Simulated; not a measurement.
# NaMnAl: what a guessed cell relaxes into, part 2 of 2

Aim: relax a trial structure of NaMnAl and see where it ends.

DFT PBE, scalar-relativistic, plane waves, PAW. The steps go on from the part before.

**4. Full relaxation**

The end of the coarse run is made exact in the group found at a tolerance of 0.06 Å and reduced to its primitive cell.

Contents of input.yaml:

```yaml
crystal:
  lattice:
    - [4.237049503, 0.0, 0.0]
    - [0.0, 4.237049503, 0.0]
    - [0.0, 0.0, 5.0137474662]
  atoms:
    - { symbol: Na, position: [0.0, 0.0, 0.5] }
    - { symbol: Mn, position: [0.5, 0.5, 0.0], spin: 4.3 }
    - { symbol: Al, position: [0.5, 0.5, 0.5] }
basis:
  ecutwfc: 420
kpoints:
  mp_grid: { grid: [12, 12, 10] }
hamiltonian:
  xc: pbe
scf:
  occupations: { method: gaussian, width: 0.1 }
output:
  forces: true
  stress: true
  eigenvalues: true
  populations: true
magnetization:
  spin_polarized: true
relax:
  adjacent_minimum: "off"
  f_tol: 0.01
  max_steps: 80
  cell: { stress_tol: 0.05 }
```

Run with:

```
$ dft run input.yaml --threads 1 --pin off --max-ram 2560MiB --backend cpu --events-out ev --progress --plain --runs-dir out
```

Standard output, shortened:

```text
Warning: RAYON_NUM_THREADS=1 ignored (pool sized by the plan → 1); use --threads N
[...]
Pseudopotentials: kind: paw
Pseudopotential: Na, paw, valence charge 9, recommended cutoff 420 eV (normal), Na.paw
Pseudopotential: Mn, paw, valence charge 15, recommended cutoff 420 eV (normal), Mn.paw
Pseudopotential: Al, paw, valence charge 3, recommended cutoff 420 eV (normal), Al.paw
Functional definition: PBE
[...]
Crystal: 3 atoms, lattice volume = 90.010 Å³
Basis set: ecut = 420 eV, 1721 PW (Γ), exchange–correlation on 60×60×72 points (8 copies of the dense FFT grid, shifted against one another)
Bands: 20, of which v1, the nominal top of the filled ones, is band 14 counted from 1 (13 counted from 0)
Symmetry: 16 space group operations
Space group: P4/mmm (ITA 123), of the structure as read, at distance tolerance 4.5e-5 Å
[...]
  k-point 0 ↑: bands = ["-78.2488", "-48.6557", "-47.1340", "-47.1340", "-46.7153", "-20.5851", "-20.5851", "-20.5700", "-2.7223", "0.3492", "0.4851", "0.5708", "0.6724", "0.6724", "3.0272", "4.3676", "5.4507", "5.4507", "7.8732", "8.2488"]
[...]
--- Relaxed structure (3 steps of the walk, 3 accepted, 1 SCFs on fresh bases) ---
  F+E_penalty+E_count = -5919.87553354 eV   max|allowed force component| = 8.562e-30 eV/Å   (the final SCF, on the basis selected at the relaxed cell)
  cell:  # Å, volume = 89.5487 Å³
    - [4.200701801953454, 0.0, 0.0]
    - [0.0, 4.200701801953454, 0.0]
    - [0.0, 0.0, 5.074762118021313]
  atoms:
    - { symbol: Na, position: [3.1960199926587347e-36, -9.856374952811253e-54, 0.49999999999999994] }
    - { symbol: Mn, position: [0.5, 0.5, 0.0] }
    - { symbol: Al, position: [0.5, 0.5, 0.49999999999999994] }
--- Löwdin populations: 3 sites ---
  site symbol       q [e]    m [muB]
     0     Na      8.4684    -0.0012
     1     Mn     14.2082     4.5156
     2     Al      4.1830    -0.2700
  spilling = 0.005201 (of n_electrons = 27.000000)
```

Wall time 2.6 min (1 thread of Arm Neoverse V1, shared host); peak memory 0.71 GiB.

The steps of the relaxation:

| step | E - E(step 1) (eV/cell) | largest force component (eV/Å) | pressure (GPa) | volume (Å³) |
| --- | --- | --- | --- | --- |
| 1 | 0.0000 | 0.0000 | 0.21 | 90.01 |
| 2 | -0.0045 | 0.0000 | 0.01 | 90.10 |
| 3 | -0.0059 | 0.0000 | -0.03 | 89.55 |
| 4 | -0.0058 | 0.0000 | -0.03 | 89.55 |

Step 1 is the start. Step 4 repeats the geometry before it on a plane-wave basis chosen anew for that cell, so its energy need not be comparable with the rows above.

|  | before | after | change |
| --- | --- | --- | --- |
| a (Å) | 4.237 | 4.201 | -0.9 % |
| b (Å) | 4.237 | 4.201 | -0.9 % |
| c (Å) | 5.014 | 5.075 | +1.2 % |
| volume (Å³/atom) | 30.00 | 29.85 | -0.5 % |
| shortest distance (Å) | 2.507 | 2.537 | +1.2 % |
| space group (0.01 Å) | P4/mmm | P4/mmm | same |

Forces and stress were held to the start's 16 operations: a distortion of lower symmetry was not tested.

By site:

| atom | moment in the atom's sphere (μB) | Löwdin electrons |
| --- | --- | --- |
| Na1 | -0.03 | 8.47 |
| Mn2 | 4.00 | 14.21 |
| Al3 | -0.07 | 4.18 |

**5. Changing settings: ecutrho_ratio 9**

Contents of input.yaml:

```yaml
crystal:
  lattice:
    - [4.200701802, 0.0, 0.0]
    - [0.0, 4.200701802, 0.0]
    - [0.0, 0.0, 5.074762118]
  atoms:
    - { symbol: Na, position: [0.0, 0.0, 0.5] }
    - { symbol: Mn, position: [0.5, 0.5, 0.0], spin: 4.3 }
    - { symbol: Al, position: [0.5, 0.5, 0.5] }
basis:
  ecutwfc: 420
  ecutrho_ratio: 9
kpoints:
  mp_grid: { grid: [12, 12, 10] }
hamiltonian:
  xc: pbe
scf:
  occupations: { method: gaussian, width: 0.1 }
output:
  forces: true
  eigenvalues: true
  stress: true
magnetization:
  spin_polarized: true
```

Run with:

```
$ dft run input.yaml --threads 1 --pin off --max-ram 2560MiB --backend cpu --events-out ev --progress --plain --runs-dir out
```

Standard output:

```text
Warning: RAYON_NUM_THREADS=1 ignored (pool sized by the plan → 1); use --threads N
[... 10 set-up lines as earlier in the session ...]
Crystal: 3 atoms, lattice volume = 89.549 Å³
Basis set: ecut = 420 eV, 1717 PW (Γ), exchange–correlation on 90×90×108 points (8 copies of the dense FFT grid, shifted against one another)
Bands: 20, of which v1, the nominal top of the filled ones, is band 14 counted from 1 (13 counted from 0)
[... 2 set-up lines as earlier in the session ...]
Magnetic group: BNS 123.339 (UNI 999), of the structure as read, at distance tolerance 4.5e-5 Å
k-points: 168 of 1440
[... 8 set-up lines as earlier in the session ...]
Starting moments: Σ|m| = 4.3 μB on 1 of 3 sites
[... 2 set-up lines as earlier in the session ...]
SCF iter   1: F=—  HF=-5920.008770 eV  |F-HF|=—  |Δ(HF+E_count)|=         —  Δρ=2.26e-2 (↑1.05e-2 ↓2.26e-2)  dr2=1.38e0  dr2_m=1.09e-1  M=4.572 μB ∫|m|=4.846 μB  β_m=0.30  ethr=3.10e-3  ⟨swp⟩=5.6  Hψ=30739  notcnv=0
Mixer restart at iter 1: flushing history
preconditioner: auto → Kerker (q_TF=auto, 2.234 Å⁻¹)  [metal: Δε(μ)=0.013 eV  Ē_g=5.139 eV  σ=0.100 eV  W_gap=0.07  n_scr=18 (ndim 8)  ℏωp=13.0 eV  f_vac=0.000  D(μ)=1.47/eV (n_scr^D=6)]
spin=Collinear: Kerker preconditioning applied to the charge; magnetization (m = ρ↑ − ρ↓) channel mixes plain (no charge-response kernel on spin).
SCF iter   2: F=—  HF=-5919.847187 eV  |F-HF|=—  |Δ(HF+E_count)|=   1.62e-1  Δρ=1.46e-2 (↑1.07e-2 ↓1.46e-2)  dr2=6.83e-1  dr2_m=6.99e-2  M=4.535 μB ∫|m|=4.843 μB  β_m=0.58  ethr=3.10e-3  ⟨swp⟩=2.0  Hψ=11003  notcnv=0  defer=344
SCF iter   3: F=—  HF=-5919.876459 eV  |F-HF|=—  |Δ(HF+E_count)|=   2.93e-2  Δρ=5.44e-3 (↑5.44e-3 ↓5.17e-3)  dr2=1.16e-1  dr2_m=1.16e-2  M=4.401 μB ∫|m|=4.812 μB  β_m=0.58  ethr=2.53e-3  ⟨swp⟩=2.4  Hψ=9862  notcnv=0  defer=423
SCF iter   4: F=—  HF=-5919.872981 eV  |F-HF|=—  |Δ(HF+E_count)|=   3.48e-3  Δρ=5.63e-3 (↑2.16e-3 ↓5.63e-3)  dr2=4.29e-2  dr2_m=1.00e-2  M=4.327 μB ∫|m|=4.785 μB  β_m=0.79  ethr=4.31e-4  ⟨swp⟩=2.0  Hψ=9591  notcnv=0  defer=428
SCF iter   5: F=—  HF=-5919.876577 eV  |F-HF|=—  |Δ(HF+E_count)|=         —  Δρ=2.60e-3 (↑1.50e-3 ↓2.60e-3)  dr2=1.39e-2  dr2_m=4.74e-4  M=4.293 μB ∫|m|=4.788 μB  β_m=0.79  ethr=1.59e-4  ⟨swp⟩=2.1  Hψ=10299  notcnv=0  defer=431
Mixer restart at iter 5: flushing history
SCF iter   6: F=—  HF=-5919.877826 eV  |F-HF|=—  |Δ(HF+E_count)|=   1.25e-3  Δρ=2.67e-3 (↑2.67e-3 ↓8.06e-4)  dr2=8.42e-3  dr2_m=7.97e-4  M=4.289 μB ∫|m|=4.788 μB  β_m=0.65  ethr=5.16e-5  ⟨swp⟩=2.0  Hψ=14053  notcnv=0  defer=425
SCF iter   7: F=—  HF=-5919.875422 eV  |F-HF|=—  |Δ(HF+E_count)|=   2.40e-3  Δρ=4.83e-4 (↑3.64e-4 ↓4.83e-4)  dr2=1.51e-3  dr2_m=6.63e-5  M=4.294 μB ∫|m|=4.792 μB  β_m=0.82  ethr=3.12e-5  ⟨swp⟩=2.1  Hψ=11279  notcnv=0  defer=422
SCF iter   8: F=—  HF=-5919.875464 eV  |F-HF|=—  |Δ(HF+E_count)|=   4.20e-5  Δρ=1.94e-4 (↑1.72e-4 ↓1.94e-4)  dr2=3.49e-4  dr2_m=4.58e-7  M=4.294 μB ∫|m|=4.795 μB  β_m=0.91  ethr=5.58e-6  ⟨swp⟩=1.8  Hψ=7222  notcnv=0  defer=420
SCF iter   9: F=—  HF=-5919.875519 eV  |F-HF|=—  |Δ(HF+E_count)|=   5.48e-5  Δρ=1.21e-4 (↑1.21e-4 ↓1.14e-4)  dr2=5.44e-5  dr2_m=2.63e-6  M=4.293 μB ∫|m|=4.795 μB  β_m=0.89  ethr=1.29e-6  ⟨swp⟩=2.0  Hψ=10750  notcnv=0  defer=420
SCF iter  10: F=—  HF=-5919.875525 eV  |F-HF|=—  |Δ(HF+E_count)|=   6.66e-6  Δρ=3.28e-5 (↑2.67e-5 ↓3.28e-5)  dr2=3.38e-6  dr2_m=4.16e-8  M=4.292 μB ∫|m|=4.795 μB  β_m=0.95  ethr=2.01e-7  ⟨swp⟩=2.0  Hψ=10924  notcnv=0  defer=421
SCF iter  11: F=—  HF=-5919.875528 eV  |F-HF|=—  |Δ(HF+E_count)|=   3.20e-6  Δρ=1.87e-5 (↑5.47e-6 ↓1.87e-5)  dr2=4.31e-7  dr2_m=7.39e-8  M=4.293 μB ∫|m|=4.796 μB  β_m=0.97  ethr=1.25e-8  ⟨swp⟩=2.0  Hψ=8411  notcnv=0  defer=421
SCF iter  12: F=—  HF=-5919.875529 eV  |F-HF|=—  |Δ(HF+E_count)|=   4.57e-7  Δρ=3.58e-6 (↑2.04e-6 ↓3.58e-6)  dr2=3.99e-8  dr2_m=1.93e-9  M=4.293 μB ∫|m|=4.796 μB  β_m=0.99  ethr=1.60e-9  ⟨swp⟩=2.0  Hψ=8526  notcnv=0  defer=421
SCF iter  13: F=-5919.875529 eV  HF=-5919.875529 eV  |F-HF|=6.19e-8  |Δ(HF+E_count)|=   6.82e-8  Δρ=6.21e-6 (↑2.04e-6 ↓6.21e-6)  dr2=7.27e-8  dr2_m=4.33e-9  M=4.293 μB ∫|m|=4.796 μB  ethr=1.48e-10  ⟨swp⟩=5.3  Hψ=24683  notcnv=0
SCF 1 converged in 13 iterations: F = -5919.875529 eV  dr2 = 7.27e-8
SCF converged after 13 iterations
Magnetization: 4.2929 μB (15.6464 up, 11.3536 down)
Absolute magnetization: 4.7957 μB (∫|ρ↑−ρ↓|, with the PAW one-centre terms)
Spin contamination: 0.2515 ħ² per cell (⟨S²⟩ above its minimum at these occupations)
Per-site moments (μB) at R_I (Å): [(-0.02543728117953242, 1.2252672010989094), (4.004598231850125, 1.0466696868375), (-0.0745715159487543, 1.0466696868375)]
Free energy (F): -5919.875529 eV
Harris-Foulkes:  -5919.875529 eV  (|F-HF|=6.19e-8)
Internal energy: -5919.863082 eV  (E = F + TS)
E sigma→0 (E₀):  -5919.869306 eV
Entropy (-TS):   -0.012447 eV (-4.149 meV/atom)
Fermi energy:    3.570765 eV
--- Per-component energies (eV) ---
  E_band       = -632.623455
  E_kinetic    = 437.276413
  E_local      = -4380.949706  (includes V_loc(G=0)·N_el)
  E_nonlocal   = 378.212258
  E_hartree    = 1749.878704
  E_xc         = -185.845035
  E_vxc        = -215.653798  (∫ρ·V_xc dr)
  E_paw        = -2036.495287  (= ΣΔE_a)
  E_vpaw       = -351.249591  (= ΣTr[D̂ρ^β])
  E_aug_tail   = 0.000001  (compensation charges beyond the density's cutoff)
  E_ewald      = -1881.940430
  E_smearing   = -0.012447  (= −TS)
  E_closure    = -0.000000  (closes the sum)
  Σ components = -5919.875529   (vs F -5919.875529, Δ=0.00e0)
--- Forces (eV/Å), atoms counted from 1 ---
  atom   1  Na    -0.00000000    -0.00000000     0.00000000
  atom   2  Mn     0.00000000     0.00000000     0.00000000
  atom   3  Al     0.00000000     0.00000000     0.00000000
  max |Σ_I F_I| component: 8.90e-29 eV/Å
--- Stress (GPa, compression-positive) ---
       -0.031209       0.000000       0.000000
        0.000000      -0.031209       0.000000
        0.000000       0.000000      -0.028119
  P = ⅓ Tr σ = -0.0302 GPa (-0.302 kbar)
--- Band table (eV; the first three rows and the last of 336) ---
  k-point 0 ↑: bands = ["-78.2490", "-48.6556", "-47.1342", "-47.1342", "-46.7155", "-20.5850", "-20.5850", "-20.5699", "-2.7223", "0.3490", "0.4849", "0.5706", "0.6722", "0.6722", "3.0272", "4.3675", "5.4507", "5.4507", "7.8733", "8.2488"]
  k-point 1 ↑: bands = ["-78.2490", "-48.6556", "-47.1342", "-47.1342", "-46.7155", "-20.5850", "-20.5850", "-20.5700", "-2.6629", "0.3504", "0.4897", "0.5709", "0.6648", "0.6648", "2.3977", "5.0985", "5.5211", "5.5211", "7.8992", "8.2788"]
  k-point 2 ↑: bands = ["-78.2490", "-48.6556", "-47.1342", "-47.1342", "-46.7156", "-20.5849", "-20.5849", "-20.5701", "-2.4880", "0.3539", "0.5023", "0.5716", "0.6457", "0.6457", "1.4735", "5.7257", "5.7257", "6.3244", "7.9723", "8.3676"]
  k-point 167 ↓: bands = ["-73.8725", "-48.6649", "-42.7019", "-42.7019", "-42.6822", "-20.6032", "-20.6032", "-20.5767", "-0.0242", "1.9561", "2.3626", "2.3626", "4.0352", "4.7900", "5.2078", "5.3338", "5.3338", "5.4815", "5.4815", "6.5020"]
```

Wall time 43 s (1 thread of Arm Neoverse V1, shared host); peak memory 0.8 GiB.

| run | ending | energy change | pressure (GPa) | gap (eV) | abs. moment (μB) | force (eV/Å) | cycles | time |
| --- | --- | --- | --- | --- | --- | --- | --- | --- |
| step 4 | converged | 0 | 0.0 | 0.00 | 4.80 | 0.00 | - | 2.6 min |
| variant | converged | 0.0 meV/atom | 0.0 | 0.00 | 4.80 | 0.00 | 13 | 43 s |

Changing the numerical grids leaves the energy as it was (0.0 meV/atom).

**6. Summary of results**

The summary covers parts 1 to 2. Changes of volume or cell count from the first structure of part 1.

```
                              quantity                                                                      value
symmetry at the end (tolerance 0.05 Å)                                               space group P4/mmm (No. 123)
                     conventional cell  a = 4.201 Å, b = 4.201 Å, c = 5.075 Å, α = 90.00°, β = 90.00°, γ = 90.00°
                                volume                                                              29.85 Å³/atom
              energy over the elements                                                              +0.97 eV/atom
                       gap on the mesh                                                               none (metal)
                          total moment                                                               4.29 μB/cell
```

What this shows: The space group P4/mmm (No. 123) is kept, and the volume per atom grows by 50.6 % from the first guess. The formation energy is positive, so the separate elements lie lower. No finished test with a distortion of lower symmetry is shown, so the end may be a saddle point. Other magnetic orders were not searched.
